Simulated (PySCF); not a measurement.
**C₅H₇NO₂: a tour of settings**

Aim: see how C₅H₇NO₂ (`C=CO/C=C\C(N)=O`) answers to the choice of functional, basis, grid and SCF options, and what happens with inputs that are wrong on purpose.

The runs use PySCF 2.14.0, with density-fitted response routines of our own; the level of theory stands in each step. All values are computed, except where a source is named. Atoms count from 0, in the outputs and in this text.

### Step 1. The molecule as given

15 atoms, charge 0, multiplicity 1; geometry from: GFN2-xTB.

Bonds of the start (Å): C0–C1 1.32, C1–O2 1.36, O2–C3 1.35, C3–C4 1.33, C4–C5 1.48, C5–N6 1.35, C5–O7 1.22, C0–H8 1.07, C0–H9 1.08, C1–H10 1.09, C3–H11 1.09, C4–H12 1.08, N6–H13 1.01, N6–H14 1.00.

### Step 2. J couplings: PBE0/6-311+G(2d,p)

The job: settings as JSON, then the geometry in Å.

```
{"job": {"kind": "j", "xc": "PBE0", "basis": "6-311+G(2d,p)", "grid": 3}, "charge": 0, "multiplicity": 1}
C      2.592680     1.364278    -0.286287
C      1.999159     0.229530     0.043683
O      0.646400     0.091163    -0.014398
C      0.097397    -1.092111     0.339829
C     -1.210583    -1.356047     0.327345
C     -2.334244    -0.476014    -0.065440
N     -2.011199     0.782298    -0.446147
O     -3.484855    -0.868663    -0.045329
H      3.659674     1.459976    -0.236297
H      2.027000     2.218378    -0.612216
H      2.548629    -0.645717     0.375465
H      0.806103    -1.856658     0.649784
H     -1.525999    -2.341035     0.633830
H     -2.754977     1.398001    -0.728469
H     -1.059599     1.100610    -0.474228
```

With the program's defaults for keys left out, this is: PBE0/6-311+G(2d,p) indirect spin-spin coupling, non-relativistic, gas phase.

The run is started by

```
$ OMP_NUM_THREADS=1 python probes_run.py task.json out
```

The driver reads the jobs from task.json and runs them one after another.

The program printed:

```text
coarse grid: 13008 points
cycle   1  E = -399.3907742353  dE =  1.476e+00  |g| = 9.527e-01  |ddm| = 4.149e+00
cycle   2  E = -398.7231497860  dE =  6.676e-01  |g| = 1.992e+00  |ddm| = 1.035e+01
cycle   3  E = -399.5522111587  dE = -8.291e-01  |g| = 3.307e-01  |ddm| = 9.626e+00
cycle   4  E = -399.5727119114  dE = -2.050e-02  |g| = 1.182e-01  |ddm| = 5.654e-01
cycle   5  E = -399.5750155077  dE = -2.304e-03  |g| = 3.610e-02  |ddm| = 1.810e-01
cycle   6  E = -399.5752869481  dE = -2.714e-04  |g| = 8.844e-03  |ddm| = 5.116e-02
cycle   7  E = -399.5752986248  dE = -1.168e-05  |g| = 4.771e-03  |ddm| = 1.704e-02
cycle   8  E = -399.5753037382  dE = -5.113e-06  |g| = 1.065e-03  |ddm| = 5.547e-03
final grid: 181312 points
cycle   9  E = -399.5755206779  dE = -4.495e-05  |g| = 1.428e-02  |ddm| = 1.072e-01
cycle  10  E = -399.5754319588  dE =  8.872e-05  |g| = 2.604e-02  |ddm| = 2.896e-02
cycle  11  E = -399.5755559717  dE = -1.240e-04  |g| = 3.079e-03  |ddm| = 2.194e-02
cycle  12  E = -399.5755577381  dE = -1.766e-06  |g| = 6.402e-04  |ddm| = 3.109e-03
cycle  13  E = -399.5755577945  dE = -5.646e-08  |g| = 2.576e-04  |ddm| = 7.269e-04
cycle  14  E = -399.5755578077  dE = -1.315e-08  |g| = 8.017e-05  |ddm| = 3.229e-04
cycle  15  E = -399.5755578093  dE = -1.571e-09  |g| = 2.207e-05  |ddm| = 1.320e-04
cycle  16  E = -399.5755578094  dE = -1.145e-10  |g| = 3.566e-06  |ddm| = 4.906e-05
converged SCF energy = -399.5755578094

Indirect spin-spin couplings (Hz)
  i      j    bonds     total        FC       PSO       DSO        SD
  0 C    1 C    1     84.096    92.121    -8.206     0.180         -
  0 C    2 O    2     -8.880    -9.942     1.043     0.019         -
  0 C    3 C    3      5.105     5.034     0.177    -0.105         -
  0 C    4 C    4      0.433     0.332     0.170    -0.068         -
  0 C    8 H    1    151.164   149.948     0.607     0.609         -
  0 C    9 H    1    142.124   140.834     0.633     0.656         -
  0 C   10 H    2      5.888     7.143    -0.713    -0.541         -
  0 C   11 H    4     -0.211    -0.206     0.320    -0.325         -
  1 C    2 O    1     21.678    18.608     3.212    -0.142         -
  1 C    3 C    2     -0.694    -0.315    -0.340    -0.039         -
  1 C    4 C    3      4.257     4.215     0.132    -0.089         -
  1 C    6 N    5     -0.206    -0.197    -0.016     0.016    -0.008
  1 C    8 H    2      6.285     7.878    -1.152    -0.441         -
  1 C    9 H    2     -8.381    -6.729    -1.200    -0.453         -
  1 C   10 H    1    164.066   163.206    -0.181     1.041         -
  1 C   11 H    3      6.713     6.830    -0.264     0.147         -
  1 C   12 H    4      0.498     0.528     0.291    -0.321         -
  2 O    3 C    1     22.839    18.778     4.210    -0.148         -
  2 O    4 C    2     -5.993    -7.620     1.621     0.006         -
  2 O    5 C    3      0.327     0.384    -0.030    -0.028         -
  2 O    6 N    4      2.321     2.122     0.143     0.018     0.038
  2 O    8 H    3    -11.986   -12.282     0.019     0.278         -
  2 O    9 H    3     -4.213    -4.529     0.367    -0.051         -
  2 O   10 H    2     -1.448    -1.736     0.113     0.175         -
  2 O   11 H    2     -0.972    -1.403     0.266     0.165         -
  2 O   12 H    3     -9.044    -9.486     0.183     0.259         -
  2 O   13 H    5     -0.632    -0.596    -0.176     0.140         -
  2 O   14 H    5      2.854     2.790     0.641    -0.577         -
  3 C    4 C    1     79.413    87.242    -8.085     0.256         -
  3 C    5 C    2     -1.796    -2.014     0.191     0.027         -
  3 C    6 N    3      0.849     0.809     0.196    -0.005    -0.152
  3 C    7 O    3     -2.255    -1.390    -0.915     0.051         -
  3 C    8 H    4      0.827     0.863     0.311    -0.346         -
  3 C   10 H    3      6.095     6.229    -0.280     0.147         -
  3 C   11 H    1    161.295   160.473    -0.285     1.108         -
  3 C   12 H    2      6.087     7.486    -1.148    -0.251         -
  3 C   13 H    4     -0.437    -0.275     0.296    -0.457         -
  4 C    5 C    1     63.033    64.810    -2.114     0.336         -
  4 C    6 N    2     -9.694    -9.837     0.033    -0.003     0.113
  4 C    7 O    2     -4.694    -4.519    -0.199     0.024         -
  4 C    9 H    5     -0.251    -0.229     0.160    -0.182         -
  4 C   10 H    4     -0.178    -0.166     0.238    -0.250         -
  4 C   11 H    2      4.794     6.001    -0.880    -0.327         -
  4 C   12 H    1    151.941   150.686     0.260     0.995         -
  4 C   13 H    3      5.900     6.040     0.464    -0.603         -
  4 C   14 H    3     -0.431    -0.314    -0.231     0.114         -
  5 C    6 N    1    -16.420   -19.445     3.157    -0.123    -0.008
  5 C    7 O    1     28.104    15.870    12.342    -0.108         -
  5 C   11 H    3      9.085     9.125     0.294    -0.335         -
  5 C   12 H    2     -2.845    -2.418    -0.454     0.026         -
  5 C   13 H    2     -1.804    -0.610    -0.746    -0.448         -
  5 C   14 H    2      3.223     4.347    -0.731    -0.393         -
  6 N    7 O    2      0.175     1.789    -2.502    -0.020     0.909
  6 N   10 H    6     -0.261    -0.269    -0.093     0.099     0.003
  6 N   11 H    4     -0.222    -0.330    -0.067     0.153     0.022
  6 N   12 H    3     -2.261    -2.303    -0.163     0.208    -0.003
  6 N   13 H    1    -84.101   -81.347    -2.132    -0.359    -0.264
  6 N   14 H    1    -84.764   -82.300    -1.765    -0.410    -0.288
  7 O   12 H    3     -0.441    -0.647     0.196     0.010         -
  7 O   13 H    3      1.320    -0.272     1.515     0.077         -
  7 O   14 H    3     -0.496    -1.949     1.014     0.439         -
  8 H    9 H    2     -5.625    -5.413     3.423    -3.635         -
  8 H   10 H    3      6.476     6.786     0.344    -0.654         -
  8 H   11 H    5     -0.312    -0.193     0.772    -0.892         -
  8 H   12 H    6      0.490     0.617     0.811    -0.938         -
  9 H   10 H    3     11.342    12.177     2.456    -3.291         -
  9 H   11 H    5     -0.236    -0.058     1.246    -1.424         -
  9 H   12 H    6      0.223     0.355     0.855    -0.987         -
  9 H   14 H    8      0.199    -0.027    -1.573     1.799         -
 10 H   12 H    5     -0.268    -0.176     0.628    -0.720         -
 10 H   14 H    7     -0.246    -0.165     0.881    -0.962         -
 11 H   12 H    3      7.373     7.555    -0.126    -0.056         -
 12 H   13 H    4      2.264     2.594     1.965    -2.295         -
 13 H   14 H    2      3.750     3.635     5.619    -5.504         -
```

Wall time 56 s (1 thread of INTEL XEON PLATINUM 8581C at 2.10GHz, shared host); peak memory 0.99 GiB.

The basis is not made for couplings: without tight functions at the nuclei these values are rough.

Beyond four bonds or across contacts, the largest of 1 Hz or more: O2–H14 2.9 Hz.

Couplings of 1 Hz or more over one to four bonds, nine at most for each number (isotopes 13C, 1H, 15N, 17O):

```csv
pair,bonds,J (Hz),Fermi contact (Hz),dihedral (°)
C1–H10,1,164.1,163.2,–
C3–H11,1,161.3,160.5,–
C4–H12,1,151.9,150.7,–
C0–H8,1,151.2,149.9,–
C0–H9,1,142.1,140.8,–
N6–H14,1,-84.8,-82.3,–
N6–H13,1,-84.1,-81.3,–
C0–C1,1,84.1,92.1,–
C3–C4,1,79.4,87.2,–
C4–N6,2,-9.7,-9.8,–
C0–O2,2,-8.9,-9.9,–
C1–H9,2,-8.4,-6.7,–
C1–H8,2,6.3,7.9,–
C3–H12,2,6.1,7.5,–
O2–C4,2,-6.0,-7.6,–
C0–H10,2,5.9,7.1,–
H8–H9,2,-5.6,-5.4,–
C4–H11,2,4.8,6.0,–
O2–H8,3,-12.0,-12.3,-180
H9–H10,3,11.3,12.2,-180
C5–H11,3,9.1,9.1,-179
O2–H12,3,-9.0,-9.5,-180
H11–H12,3,7.4,7.6,0
C1–H11,3,6.7,6.8,0
H8–H10,3,6.5,6.8,0
C3–H10,3,6.1,6.2,0
C4–H13,3,5.9,6.0,179
O2–N6,4,2.3,2.1,–
H12–H13,4,2.3,2.6,–
```

The spin-dipole term was solved for some atoms only; pairs without it lack that part.

The response was solved for the nuclei of C, H, N alone, so couplings that need other nuclei can be missing.

Quadrupole couplings from the field gradients of the same density:

```csv
atom,isotope,eQq/h (MHz),η
O2,17O,-10.2,0.39
O7,17O,9.494,0.05
N6,14N,-4.130,0.13
```

### Step 3. Shielding tensors: OLYP/6-31++G** in tetrahydrofuran

The job, as its differences from that of step 2:

```diff
@@ -1,2 +1,2 @@
-{"job": {"kind": "j", "xc": "PBE0", "basis": "6-311+G(2d,p)", "grid": 3}, "charge": 0, "multiplicity": 1}
+{"job": {"kind": "nmr", "xc": "OLYP", "basis": "6-31++G**", "solvent": "tetrahydrofuran", "pop": true}, "charge": 0, "multiplicity": 1}
 C      2.592680     1.364278    -0.286287
```

With the program's defaults for keys left out, this is: GIAO OLYP/6-31++G** NMR shielding, non-relativistic, IEF-PCM tetrahydrofuran.

The program printed:

```text
coarse grid: 13008 points
cycle   1  E = -399.7058265600  dE =  1.253e+00  |g| = 9.804e-01  |ddm| = 1.342e+01
cycle   2  E = -398.2321103941  dE =  1.474e+00  |g| = 2.551e+00  |ddm| = 8.250e+01
cycle   3  E = -399.8326258595  dE = -1.601e+00  |g| = 5.837e-01  |ddm| = 8.130e+01
cycle   4  E = -399.9065313493  dE = -7.391e-02  |g| = 1.770e-01  |ddm| = 2.360e+00
cycle   5  E = -399.9109333844  dE = -4.402e-03  |g| = 9.719e-02  |ddm| = 1.457e+00
cycle   6  E = -399.9130916945  dE = -2.158e-03  |g| = 2.057e-02  |ddm| = 2.710e-01
cycle   7  E = -399.9131581444  dE = -6.645e-05  |g| = 1.332e-02  |ddm| = 4.990e-02
cycle   8  E = -399.9132038503  dE = -4.571e-05  |g| = 2.038e-03  |ddm| = 1.835e-02
cycle   9  E = -399.9132046369  dE = -7.865e-07  |g| = 1.010e-03  |ddm| = 1.229e-02
final grid: 127056 points
cycle  10  E = -399.8166315081  dE =  6.253e-05  |g| = 3.070e-02  |ddm| = 4.185e-01
cycle  11  E = -399.8156386213  dE =  9.929e-04  |g| = 7.648e-02  |ddm| = 7.428e-01
cycle  12  E = -399.8168046254  dE = -1.166e-03  |g| = 8.096e-03  |ddm| = 6.289e-01
cycle  13  E = -399.8168193715  dE = -1.475e-05  |g| = 1.291e-03  |ddm| = 6.492e-02
cycle  14  E = -399.8168196932  dE = -3.218e-07  |g| = 4.286e-04  |ddm| = 2.867e-03
cycle  15  E = -399.8168197245  dE = -3.124e-08  |g| = 2.353e-04  |ddm| = 3.790e-03
cycle  16  E = -399.8168197398  dE = -1.530e-08  |g| = 2.515e-05  |ddm| = 1.452e-03
cycle  17  E = -399.8168197399  dE = -1.103e-10  |g| = 1.398e-05  |ddm| = 6.296e-05
converged SCF energy = -399.8168197399

GIAO shielding tensors (ppm)
atom      isotropic    diamagn.    paramagn.     s11        s22        s33       span
  0 C      108.782     256.826    -148.043     25.404    125.034    175.909    150.505
  1 C       52.014     249.604    -197.590    -30.412     87.052     99.403    129.816
  2 O      138.521     388.373    -249.852     54.528     83.955    277.079    222.552
  3 C       52.396     282.070    -229.674    -19.827     71.359    105.657    125.484
  4 C       97.021     265.000    -167.979     28.132    119.688    143.243    115.111
  5 C       44.980     245.668    -200.687    -22.368     47.829    109.481    131.849
  6 N      163.383     335.539    -172.156     79.768    175.821    234.558    154.790
  7 O       16.303     382.654    -366.351   -182.898    -68.541    300.349    483.247
  8 H       27.128      27.484      -0.356     25.598     26.200     29.585      3.987
  9 H       26.827      32.616      -5.789     24.745     25.511     30.226      5.482
 10 H       24.683      25.859      -1.176     22.821     23.863     27.364      4.543
 11 H       24.725      33.982      -9.257     22.186     24.148     27.842      5.656
 12 H       26.721      29.456      -2.735     24.659     26.270     29.233      4.574
 13 H       26.528      30.013      -3.484     23.150     23.218     33.217     10.067
 14 H       24.603      38.614     -14.010     17.791     25.250     30.769     12.978
```

It took 24 s on 1 thread of INTEL XEON PLATINUM 8581C at 2.10GHz, shared host; peak memory 0.73 GiB.

No reference compound was run at this level, so shieldings alone are listed.

```csv
atoms,environment,σ (ppm)
C5,amide carbonyl carbon,45.0
C1,alkene carbon bearing oxygen,52.0
C3,alkene carbon bearing oxygen,52.4
C4,β carbon of an enol-ether or enamine type C=C,97.0
C0,β carbon of an enol-ether or enamine type C=C,108.8
H14,hydrogen on an amide-type nitrogen,24.60
H10,hydrogen on an alkene carbon bearing oxygen,24.68
H11,hydrogen on an alkene carbon bearing oxygen,24.73
H13,hydrogen on an amide-type nitrogen,26.53
H12,hydrogen on a β carbon of an enol-ether or enamine type C=C,26.72
H9,hydrogen on a β carbon of an enol-ether or enamine type C=C,26.83
H8,hydrogen on a β carbon of an enol-ether or enamine type C=C,27.13
O7,amide-type carbonyl oxygen,16.3
O2,ether oxygen,138.5
N6,amide-type nitrogen,163.4
```

The run also stored atomic charges by several schemes (e):

```csv
atoms,IAO,Hirshfeld,ESP fit
C0,-0.38,-0.13,-0.61
C1,0.04,0.03,0.00
O2,-0.25,-0.05,-0.02
C3,0.06,0.05,0.09
C4,-0.27,-0.10,-0.61
C5,0.41,0.13,0.99
N6,-0.51,-0.16,-1.04
O7,-0.56,-0.35,-0.72
```

Mulliken charges and Mayer bond orders break down with diffuse functions, so they are left out here.

With diffuse functions Mulliken charges and Mayer bond orders lose their meaning; the other schemes are steadier.

[end of part 1 of 2]

Hardware used for the timed runs behind this: one thread of Intel Xeon Platinum 8581C. The machines were shared with other jobs.
